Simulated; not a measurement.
# CH8N2OSi: molecular dynamics, part 2 of 2

The plan is to follow the molecule's vibrations and see whether its bonds hold. The start is relaxed first. Runs: 150 steps of 0.25 fs under a Langevin thermostat at 1500 K; 150 steps of 0.25 fs under a Langevin thermostat at 3000 K. SMILES of the start: CO[SiH](N)N.

RKS CAM-B3LYP/STO-3G.

**7. Frames from the trajectory**

Extended XYZ, with forces in eV/Å:

```xyz
13
time_fs=4.8 T=997 dE=0.6896
Si    0.135   -0.080    0.139   -1.509    0.339   -2.215
H     0.272    0.057    1.522    0.102   -0.205    1.341
N     1.660    0.377   -0.512    3.164   -0.953   -2.752
H     2.463    0.053    0.066   -0.172    0.278    0.787
H     2.082    0.062   -1.496   -2.314    0.848    2.113
N    -1.136    1.073   -0.284    0.353   -2.295   -1.037
H    -1.238    1.946    0.192    0.174    1.412    1.538
H    -1.358    1.298   -1.268    0.220   -0.528   -0.283
O    -0.257   -1.651   -0.501    2.485    1.869    0.019
C    -1.484   -2.134   -0.018   -1.395   -1.195   -0.496
H    -1.432   -2.488    1.064   -0.334   -0.057   -1.053
H    -2.239   -1.328   -0.105   -0.657   -0.294    0.313
H    -1.753   -2.966   -0.771   -0.117    0.783    1.724
13
time_fs=9.5 T=782 dE=0.8119
Si    0.100   -0.081    0.140    0.250    0.365   -0.831
H     0.292    0.152    1.574   -0.137   -0.634   -0.462
N     1.656    0.377   -0.570    2.331   -1.056    1.854
H     2.396    0.058    0.167   -1.137    0.949   -0.940
H     2.108   -0.058   -1.416   -1.300   -0.049   -0.186
N    -1.117    1.083   -0.270   -1.554    2.389   -0.070
H    -1.339    2.038    0.242    1.127   -2.965   -0.722
H    -1.378    1.286   -1.268    0.428   -0.630    0.597
O    -0.270   -1.678   -0.511    2.735    2.696   -0.053
C    -1.467   -2.205   -0.029   -0.929   -1.177    2.310
H    -1.356   -2.722    1.004   -0.336    0.758   -1.362
H    -2.244   -1.435    0.039   -0.804    0.015    0.170
H    -1.757   -2.968   -0.749   -0.674   -0.662   -0.304
13
time_fs=14.0 T=965 dE=0.7179
Si    0.081   -0.077    0.161   -0.194    0.609   -2.632
H     0.216    0.132    1.566    0.179   -0.423    0.502
N     1.681    0.347   -0.593   -1.869   -0.025    0.992
H     2.265    0.096    0.223    1.575   -0.175   -0.256
H     2.014   -0.187   -1.439   -0.335   -0.200    0.689
N    -1.139    1.108   -0.281    1.375   -4.379    0.117
H    -1.270    1.913    0.269   -0.363    2.293    1.197
H    -1.291    1.215   -1.266   -0.485    0.782   -1.361
O    -0.274   -1.667   -0.515    0.599    1.810    0.768
C    -1.492   -2.253    0.007   -0.171   -0.422   -2.843
H    -1.331   -2.849    0.864    0.440   -0.952    2.292
H    -2.299   -1.538    0.202   -0.446    0.123   -0.087
H    -1.791   -3.015   -0.779   -0.306    0.959    0.623
13
time_fs=18.8 T=875 dE=1.1390
Si    0.076   -0.068    0.170   -0.288    1.232   -2.029
H     0.172    0.055    1.604    0.166   -0.167    0.052
N     1.697    0.320   -0.604   -3.350    0.741    1.220
H     2.252    0.188    0.253    2.004   -0.630   -0.330
H     1.920   -0.327   -1.389    0.573   -0.519    0.568
N    -1.163    1.117   -0.298    1.105   -0.905    2.611
H    -1.232    2.002    0.332   -0.034   -1.658   -2.301
H    -1.343    1.150   -1.310   -0.267    1.210   -0.039
O    -0.233   -1.629   -0.503   -2.677   -0.625    1.273
C    -1.541   -2.301    0.011    3.645   -1.271    1.516
H    -1.287   -3.038    0.924   -0.580    2.336   -1.687
H    -2.391   -1.637    0.271    0.264   -0.016   -0.190
H    -1.795   -3.041   -0.754   -0.562    0.273   -0.664
13
time_fs=23.5 T=1449 dE=0.8673
Si    0.052   -0.025    0.154    0.738    0.385    0.412
H     0.105    0.039    1.599    0.185   -0.011   -0.032
N     1.668    0.320   -0.586    0.961   -0.685    1.362
H     2.460    0.276    0.189   -1.751   -0.100   -1.740
H     1.899   -0.485   -1.256   -0.084    0.684    0.724
N    -1.170    1.111   -0.269   -0.081    0.325    0.704
H    -1.229    2.080    0.139    0.277   -1.104   -0.268
H    -1.444    1.138   -1.248   -0.286    0.257   -0.875
O    -0.207   -1.584   -0.475   -3.212   -1.878    0.775
C    -1.493   -2.350    0.021    0.821    2.733    2.830
H    -1.269   -2.979    0.964    0.317    0.513   -1.713
H    -2.408   -1.714    0.454    2.201   -0.816   -1.762
H    -1.844   -2.989   -0.788   -0.087   -0.302   -0.418
13
time_fs=28.0 T=1263 dE=1.6736
Si    0.016    0.018    0.116    1.616   -0.626    2.983
H    -0.002    0.039    1.579    0.417   -0.123   -0.312
N     1.627    0.352   -0.559    1.892   -3.400   -2.054
H     2.495    0.365    0.055   -1.215    0.600    0.606
H     1.914   -0.614   -1.093   -1.282    2.727    0.913
N    -1.180    1.138   -0.225   -1.431   -0.302   -1.684
H    -1.325    2.131   -0.087    0.787    0.893    1.457
H    -1.530    1.043   -1.168   -0.710   -0.531   -1.494
O    -0.177   -1.589   -0.450   -2.585   -0.986    0.343
C    -1.422   -2.348    0.035   -0.022    1.384   -2.182
H    -1.248   -2.910    0.908    2.033   -2.692    1.138
H    -2.228   -1.832    0.564   -0.742    1.973   -1.260
H    -1.905   -2.977   -0.814    1.241    1.083    1.548
13
time_fs=32.8 T=1355 dE=1.7420
Si   -0.007    0.012    0.064    1.885    0.821    3.906
H     0.020   -0.103    1.538    0.113    0.376   -0.585
N     1.621    0.318   -0.550   -3.918   -0.472   -2.385
H     2.393    0.506    0.010    2.538    1.407    2.968
H     1.837   -0.603   -0.901    0.788   -1.594   -1.378
N    -1.220    1.159   -0.219   -3.913    0.726   -5.843
H    -1.411    2.222   -0.124    1.351   -2.174    0.486
H    -1.659    0.938   -1.285    1.431    0.974    3.915
O    -0.176   -1.586   -0.427   -1.899   -1.072   -1.173
C    -1.401   -2.308    0.032    1.521    0.378    1.705
H    -1.075   -2.989    0.861   -0.055   -0.198   -0.746
H    -2.172   -1.728    0.540   -0.294    1.074   -0.060
H    -1.946   -2.884   -0.720    0.452   -0.245   -0.809
13
time_fs=37.5 T=1144 dE=2.2204
Si   -0.021    0.029    0.022    0.409    0.382    4.078
H     0.038   -0.261    1.475   -0.105    1.113   -0.416
N     1.599    0.285   -0.590    3.583   -1.542   -0.025
H     2.460    0.631    0.057   -3.138   -0.762   -1.397
H     1.918   -0.748   -0.845   -0.581    2.344    0.341
N    -1.296    1.202   -0.273    2.536   -0.732    3.334
H    -1.450    2.216   -0.187    0.839   -0.091    0.421
H    -1.657    0.887   -1.092   -3.044   -0.950   -5.016
O    -0.206   -1.595   -0.426    0.139    0.729   -2.654
C    -1.336   -2.288    0.084   -0.796   -0.575    2.877
H    -0.803   -3.079    0.833   -2.524    1.819   -1.315
H    -2.150   -1.572    0.527    1.736   -1.429    0.369
H    -1.986   -2.835   -0.637    0.948   -0.306   -0.599
```

On run 1: Against a set 1500 K the second half averages 1246 K with a spread of 194 K. The bonds all hold.

**8. Run 2**

150 steps of 0.25 fs under a Langevin thermostat at 3000 K, starting from the last frame of an earlier run, with new velocities. H is given a mass of 3.016 u.

Contents of input.yaml:

```yaml
crystal:
  periodic: [false, false, false]
  atoms:
    - { symbol: Si, position_ang: [-0.021285, 0.029173, 0.021673] }
    - { symbol: H, position_ang: [0.038422, -0.261309, 1.475018] }
    - { symbol: "N", position_ang: [1.598664, 0.285324, -0.589516] }
    - { symbol: H, position_ang: [2.459709, 0.630692, 0.056746] }
    - { symbol: H, position_ang: [1.917567, -0.748047, -0.844863] }
    - { symbol: "N", position_ang: [-1.295899, 1.201769, -0.273387] }
    - { symbol: H, position_ang: [-1.450239, 2.215658, -0.187019] }
    - { symbol: H, position_ang: [-1.657435, 0.887091, -1.092364] }
    - { symbol: O, position_ang: [-0.206482, -1.594528, -0.425579] }
    - { symbol: C, position_ang: [-1.33585, -2.288109, 0.083506] }
    - { symbol: H, position_ang: [-0.803264, -3.079398, 0.833078] }
    - { symbol: H, position_ang: [-2.149491, -1.57236, 0.526947] }
    - { symbol: H, position_ang: [-1.985544, -2.834565, -0.636608] }
basis:
  gaussian: { orbitals: STO-3G }
hamiltonian:
  xc: cam_b3lyp
md:
  timestep: 0.25
  n_steps: 150
  ensemble: nvt_langevin
  temperature: 3000.0
  initial_velocities: maxwell_boltzmann
  seed: 914133
  friction: 0.005
  masses: [{ species: H, mass: 3.016 }]
```

Launch:

```bash
> dft run input.yaml --threads 1 --pin off --max-ram 2048MiB --backend cpu --events-out ev --progress --plain --runs-dir out
```

Output, cut to the lines that bear on the results:

```text
Warning: RAYON_NUM_THREADS=1 ignored (pool sized by the plan → 1); use --threads N
[...]
Functional definition: CAM-B3LYP
[...]
537 factors; integrals over basis functions are off by at most 1.4e-5 eV
214 factors; integrals over basis functions are off by at most 8.6e-7 eV
[...]
mean field -13894.64724124 eV, -510.6188679853 hartree, gradient 3.1e-5 eV, S^2 0.000000; 0 other end points of the search recorded, 0 dependent functions left out
[...]
reference -13894.64735022 eV, -510.6188719905 hartree; 25, 25 occupied and 12, 12 virtual orbitals, 537 factors
md step     0: t =     0.00 fs  T =  2769.2 K  F+E_penalty+E_count = -13894.64724124 eV  E_kin = 4.653360 eV  (22 SCF iters)
[...]
md step    18: t =     4.50 fs  T =  2236.7 K  F+E_penalty+E_count = -13893.53819944 eV  E_kin = 3.758434 eV  (27 SCF iters)
[...]
md step    36: t =     9.00 fs  T =  1977.6 K  F+E_penalty+E_count = -13892.86358457 eV  E_kin = 3.323181 eV  (29 SCF iters)
[...]
md step    54: t =    13.50 fs  T =  2042.0 K  F+E_penalty+E_count = -13893.27884638 eV  E_kin = 3.431276 eV  (30 SCF iters)
[...]
md step    72: t =    18.00 fs  T =  1920.4 K  F+E_penalty+E_count = -13892.70864867 eV  E_kin = 3.226953 eV  (30 SCF iters)
md step    73: t =    18.25 fs  T =  1875.2 K  F+E_penalty+E_count = -13892.70091679 eV  E_kin = 3.151011 eV  (30 SCF iters)
```

**9. The output, continued: dynamics from the last frame of an earlier run**

Output, continued, cut to the lines that bear on the results:

```text
md step    74: t =    18.50 fs  T =  1919.0 K  F+E_penalty+E_count = -13892.70166765 eV  E_kin = 3.224725 eV  (30 SCF iters)
[...]
md step    93: t =    23.25 fs  T =  2565.1 K  F+E_penalty+E_count = -13893.34380647 eV  E_kin = 4.310310 eV  (28 SCF iters)
[...]
md step   112: t =    28.00 fs  T =  2548.6 K  F+E_penalty+E_count = -13893.56847702 eV  E_kin = 4.282695 eV  (29 SCF iters)
[...]
md step   131: t =    32.75 fs  T =  1987.2 K  F+E_penalty+E_count = -13893.11543632 eV  E_kin = 3.339255 eV  (29 SCF iters)
[...]
md step   149: t =    37.25 fs  T =  1704.1 K  F+E_penalty+E_count = -13892.76224733 eV  E_kin = 2.863575 eV  (28 SCF iters)
[...]
md step   150: t =    37.50 fs  T =  1677.1 K  F+E_penalty+E_count = -13892.72262503 eV  E_kin = 2.818172 eV  (24 SCF iters)
Total energy: -13892.72273415 eV, -510.5481436543 hartree
[...]
Atom 3 at     2.546840     0.319462    -0.019064 Å, force     4.252809     0.464175     4.469196 eV/Å
Atom 4 at     1.997006    -0.653646    -1.141571 Å, force    -0.446878     1.329388     0.621705 eV/Å
Atom 5 at    -1.294407     0.881652    -0.283275 Å, force    -0.317530     0.989169    -2.621856 eV/Å
Atom 6 at    -1.424637     1.770212     0.366230 Å, force     0.579716    -1.477082    -2.767403 eV/Å
Atom 7 at    -0.935744     1.000568    -1.309156 Å, force    -2.513813     2.138786     0.910655 eV/Å
Atom 8 at     0.043211    -1.656167    -0.032156 Å, force    -1.457315    -1.221116    -1.452720 eV/Å
Atom 9 at    -1.222592    -2.522615     0.126550 Å, force     1.381887    -1.693347     2.571950 eV/Å
Atom 10 at    -0.716262    -3.369141     0.919029 Å, force    -2.536231     2.769325    -2.019994 eV/Å
Atom 11 at    -2.022774    -1.815036     0.585448 Å, force     0.912032    -1.838959    -0.419452 eV/Å
Atom 12 at    -1.777788    -3.288678    -0.687179 Å, force     2.326484     3.234527     1.351378 eV/Å
Dipole moment:     0.049569     0.015776     0.082602 e Å
```

Run time: 6 min. Hardware: 1 thread of Arm Neoverse V2, shared host; peak memory 0.11 GiB.

**10. Frames and traces**

The trajectory, every 6 steps (energies from step 0):

| time (fs) | T (K) | potential energy change (meV/atom) |
| --- | --- | --- |
| 0.0 | 2769 | 0.0 |
| 1.5 | 2679 | 6.7 |
| 3.0 | 2424 | 50.5 |
| 4.5 | 2237 | 85.3 |
| 6.0 | 2428 | 81.4 |
| 7.5 | 2278 | 102.0 |
| 9.0 | 1978 | 137.2 |
| 10.5 | 1834 | 147.8 |
| 12.0 | 2061 | 123.1 |
| 13.5 | 2042 | 105.3 |
| 15.0 | 2122 | 112.6 |
| 16.5 | 1931 | 133.7 |
| 18.0 | 1920 | 149.1 |
| 19.5 | 2073 | 143.5 |
| 21.0 | 2198 | 122.0 |
| 22.5 | 2420 | 106.9 |
| 24.0 | 2645 | 90.4 |
| 25.5 | 2709 | 84.0 |
| 27.0 | 2501 | 96.9 |
| 28.5 | 2585 | 71.0 |
| 30.0 | 2685 | 62.1 |
| 31.5 | 2233 | 93.4 |
| 33.0 | 1948 | 120.5 |
| 34.5 | 1865 | 125.7 |
| 36.0 | 1795 | 131.7 |
| 37.5 | 1677 | 148.0 |

time (fs), T (K) and a bar:
```
      0.0       2769 ##############################
      1.8       2751 ##############################
      3.2       2399 ####################
      5.0       2222 ###############
      6.5       2413 ####################
      8.2       2124 ############
      9.8       1850 #####
     11.5       1984 ########
     13.0       2153 #############
     14.8       2096 ############
     16.2       1907 ######
     18.0       1920 #######
     19.5       2073 ###########
     21.2       2184 ##############
     22.8       2468 ######################
     24.5       2723 #############################
     26.0       2685 ############################
     27.8       2470 ######################
     29.2       2599 #########################
     31.0       2385 ###################
     32.5       2028 ##########
     34.2       1842 #####
     35.8       1815 ####
     37.5       1677
```

**11. Frames from the trajectory**

Positions (Å) and forces (eV/Å):

```xyz
13
time_fs=4.8 T=2222 dE=1.1220
Si    0.044   -0.019    0.025   -5.008    4.588   -0.122
H     0.247   -0.037    1.345   -0.273    0.388    3.831
N     1.567    0.270   -0.576    2.068    7.145    0.996
H     2.358    0.616    0.072   -1.896   -0.263   -1.052
H     1.787   -0.611   -0.767    3.077   -7.155   -2.590
N    -1.391    1.244   -0.306    1.526   -4.699   -1.157
H    -1.373    2.259   -0.025    0.368   -0.707   -0.907
H    -1.818    0.979   -1.286    0.817    1.878    2.157
O    -0.156   -1.605   -0.392   -1.534   -1.172   -0.881
C    -1.397   -2.257    0.123    5.019   -4.849   -0.904
H    -0.874   -3.179    0.857   -2.671    3.438   -1.675
H    -2.061   -1.528    0.601   -0.921   -0.471    0.210
H    -1.735   -2.913   -0.802   -0.573    1.879    2.092
13
time_fs=9.5 T=1912 dE=1.8844
Si    0.088   -0.041    0.044   -6.508    4.214    1.773
H     0.435    0.191    1.414   -1.172   -0.051    0.956
N     1.567    0.305   -0.568    0.649   -5.851   -7.731
H     2.180    0.595    0.089    4.199    1.943    4.117
H     1.873   -0.792   -0.828   -0.135    4.218    0.358
N    -1.474    1.232   -0.345    1.715   -3.123   -0.421
H    -1.268    2.225    0.064   -0.281   -1.514   -1.840
H    -1.921    1.168   -1.403    2.087    1.124    3.335
O    -0.126   -1.624   -0.381   -0.915   -1.326    0.784
C    -1.371   -2.320    0.169    1.484    4.494   -5.104
H    -1.089   -3.071    0.780    1.487   -3.279    3.746
H    -2.000   -1.523    0.727   -0.197   -1.961   -1.691
H    -1.511   -2.880   -0.832   -2.412    1.112    1.719
13
time_fs=14.0 T=2119 dE=1.3641
Si    0.092   -0.034    0.083   -4.536    2.937    1.975
H     0.528    0.404    1.550   -1.949   -0.980   -1.956
N     1.591    0.277   -0.637    5.167   -1.337    0.704
H     2.204    0.646    0.279   -1.330   -1.554   -3.574
H     1.957   -0.793   -0.863   -0.457    3.474    0.647
N    -1.515    1.174   -0.389    2.441   -2.587    1.805
H    -1.201    2.075    0.042   -0.132    0.347   -0.254
H    -1.909    1.427   -1.350    1.406   -0.693    0.360
O    -0.114   -1.662   -0.365    0.974    1.169    1.707
C    -1.311   -2.328    0.151    1.240    0.676    1.959
H    -1.216   -3.134    0.907    1.382   -0.177   -0.083
H    -1.980   -1.657    0.735   -0.870    0.060   -1.734
H    -1.435   -2.795   -0.785   -3.334   -1.337   -1.557
13
time_fs=18.8 T=1968 dE=1.9376
Si    0.066    0.004    0.140   -0.176    0.723   -1.951
H     0.518    0.557    1.544   -1.785   -1.162   -1.778
N     1.671    0.237   -0.689   -1.774    5.795    4.370
H     2.194    0.595    0.251   -0.355   -1.150   -3.233
H     2.043   -0.641   -0.887    1.794   -4.093   -0.825
N    -1.531    1.083   -0.394    1.648   -1.062    0.742
H    -1.098    1.924   -0.005    0.244    1.792    1.888
H    -1.798    1.621   -1.306    1.175   -2.535   -0.237
O    -0.093   -1.701   -0.328    2.500    3.864    1.894
C    -1.232   -2.326    0.143   -2.516   -6.717    1.509
H    -1.235   -3.306    1.069    1.435    3.197   -3.586
H    -2.042   -1.816    0.636   -0.921    1.790   -0.377
H    -1.533   -2.787   -0.851   -1.268   -0.442    1.585
13
time_fs=23.5 T=2612 dE=1.2663
Si    0.042    0.049    0.182    1.485   -2.373   -5.748
H     0.355    0.647    1.419   -0.412   -0.133    1.290
N     1.738    0.267   -0.684   -5.534   -2.499   -4.859
H     2.223    0.455    0.091    4.687    2.140    6.204
H     2.200   -0.676   -0.962   -1.530    1.016    0.116
N    -1.518    0.973   -0.384    3.115    3.851    1.603
H    -1.016    1.894    0.058   -1.897   -1.525    0.768
H    -1.591    1.619   -1.272    0.549   -2.917   -0.556
O    -0.034   -1.708   -0.251    0.176    2.401    1.871
C    -1.201   -2.423    0.176   -5.563   -1.365   -1.565
H    -1.157   -3.288    0.956    0.978    1.381   -1.476
H    -2.159   -1.851    0.518    2.162    0.049    0.065
H    -1.727   -2.830   -0.827    1.783   -0.025    2.287
13
time_fs=28.0 T=2549 dE=1.0788
Si    0.037    0.081    0.187    2.411   -4.637   -4.415
H     0.126    0.695    1.415    0.458    0.167    2.201
N     1.749    0.260   -0.703    2.105   -0.662    3.003
H     2.468    0.413    0.191   -2.228    0.059   -2.366
H     2.266   -0.693   -1.044   -2.624    1.742    0.756
N    -1.453    0.921   -0.352    1.968    2.342    0.615
H    -1.058    1.784    0.176   -1.865   -0.057    0.330
H    -1.327    1.427   -1.272   -0.178   -1.259   -0.984
O     0.020   -1.674   -0.174   -2.283   -0.236    1.041
C    -1.235   -2.529    0.183   -3.256    9.357   -6.065
H    -1.006   -3.237    0.806    1.513   -5.249    5.144
H    -2.158   -1.867    0.425    2.079   -0.673    1.562
H    -1.825   -2.921   -0.675    1.899   -0.894   -0.822
13
time_fs=32.8 T=1987 dE=1.5318
Si    0.060    0.075    0.163    3.104   -2.771    1.875
H    -0.095    0.740    1.530    1.537   -1.577   -0.750
N     1.779    0.246   -0.688    0.872    3.125    5.154
H     2.591    0.365    0.189   -3.369   -0.120   -3.068
H     2.163   -0.612   -1.086   -0.475   -2.036   -0.692
N    -1.361    0.905   -0.306    0.270   -0.664   -3.667
H    -1.236    1.727    0.292   -0.569    1.723   -0.167
H    -1.072    1.168   -1.315   -1.562    0.741    0.907
O     0.054   -1.655   -0.099   -3.028   -1.295   -0.472
C    -1.283   -2.526    0.125    7.492   -1.490    3.354
H    -0.769   -3.401    0.922   -2.850    3.345   -2.340
H    -2.051   -1.901    0.426   -2.095    1.992    2.593
H    -1.823   -3.087   -0.599    0.674   -0.975   -2.727
13
time_fs=37.5 T=1677 dE=1.9246
Si    0.101    0.050    0.166    2.654   -0.882    5.155
H    -0.188    0.677    1.628    2.143   -1.987   -1.702
N     1.818    0.287   -0.631   -6.978   -1.826   -4.097
H     2.547    0.320   -0.019    4.253    0.464    4.469
H     1.997   -0.654   -1.142   -0.447    1.329    0.622
N    -1.294    0.882   -0.283   -0.318    0.989   -2.622
H    -1.425    1.770    0.366    0.580   -1.477   -2.767
H    -0.936    1.001   -1.309   -2.514    2.139    0.911
O     0.043   -1.656   -0.032   -1.457   -1.221   -1.453
C    -1.223   -2.523    0.127    1.382   -1.693    2.572
H    -0.716   -3.369    0.919   -2.536    2.769   -2.020
H    -2.023   -1.815    0.585    0.912   -1.839   -0.419
H    -1.778   -3.289   -0.687    2.326    3.235    1.351
```

Reading of run 2. Against a set 3000 K the second half averages 2276 K with a spread of 341 K; 106 meV/atom has gone into potential energy, and a thermostat that acts over some 200 fs has not made it up in 38 fs. No bond forms or breaks.

**12. Outcome**

This closing draws on all 2 parts.

| quantity | value |
| --- | --- |
| relaxation of the start | 33 moves, 1.026 eV lower |
| run 1: length | 150 steps of 0.25 fs |
| run 1: temperature, first and last step | 1385 and 1144 K |
| run 1: temperature, second half | mean 1246 K, from 875 to 1699 K |
| run 1: potential energy, second half | +116 meV/atom from this run's first step |
| run 1: bonds formed or broken | 0 |
| run 2: length | 150 steps of 0.25 fs |
| run 2: temperature, first and last step | 2769 and 1677 K |
| run 2: temperature, second half | mean 2276 K, from 1677 to 2795 K |
| run 2: potential energy, second half | +106 meV/atom from this run's first step |
| run 2: bonds formed or broken | 0 |

Mean temperatures of the second halves: 1246 K, 2276 K. No bond formed or broke in any run. A run of 38 fs with 13 atoms shows the motion but fixes no equilibrium value. In so small a basis the energies are only a sketch.
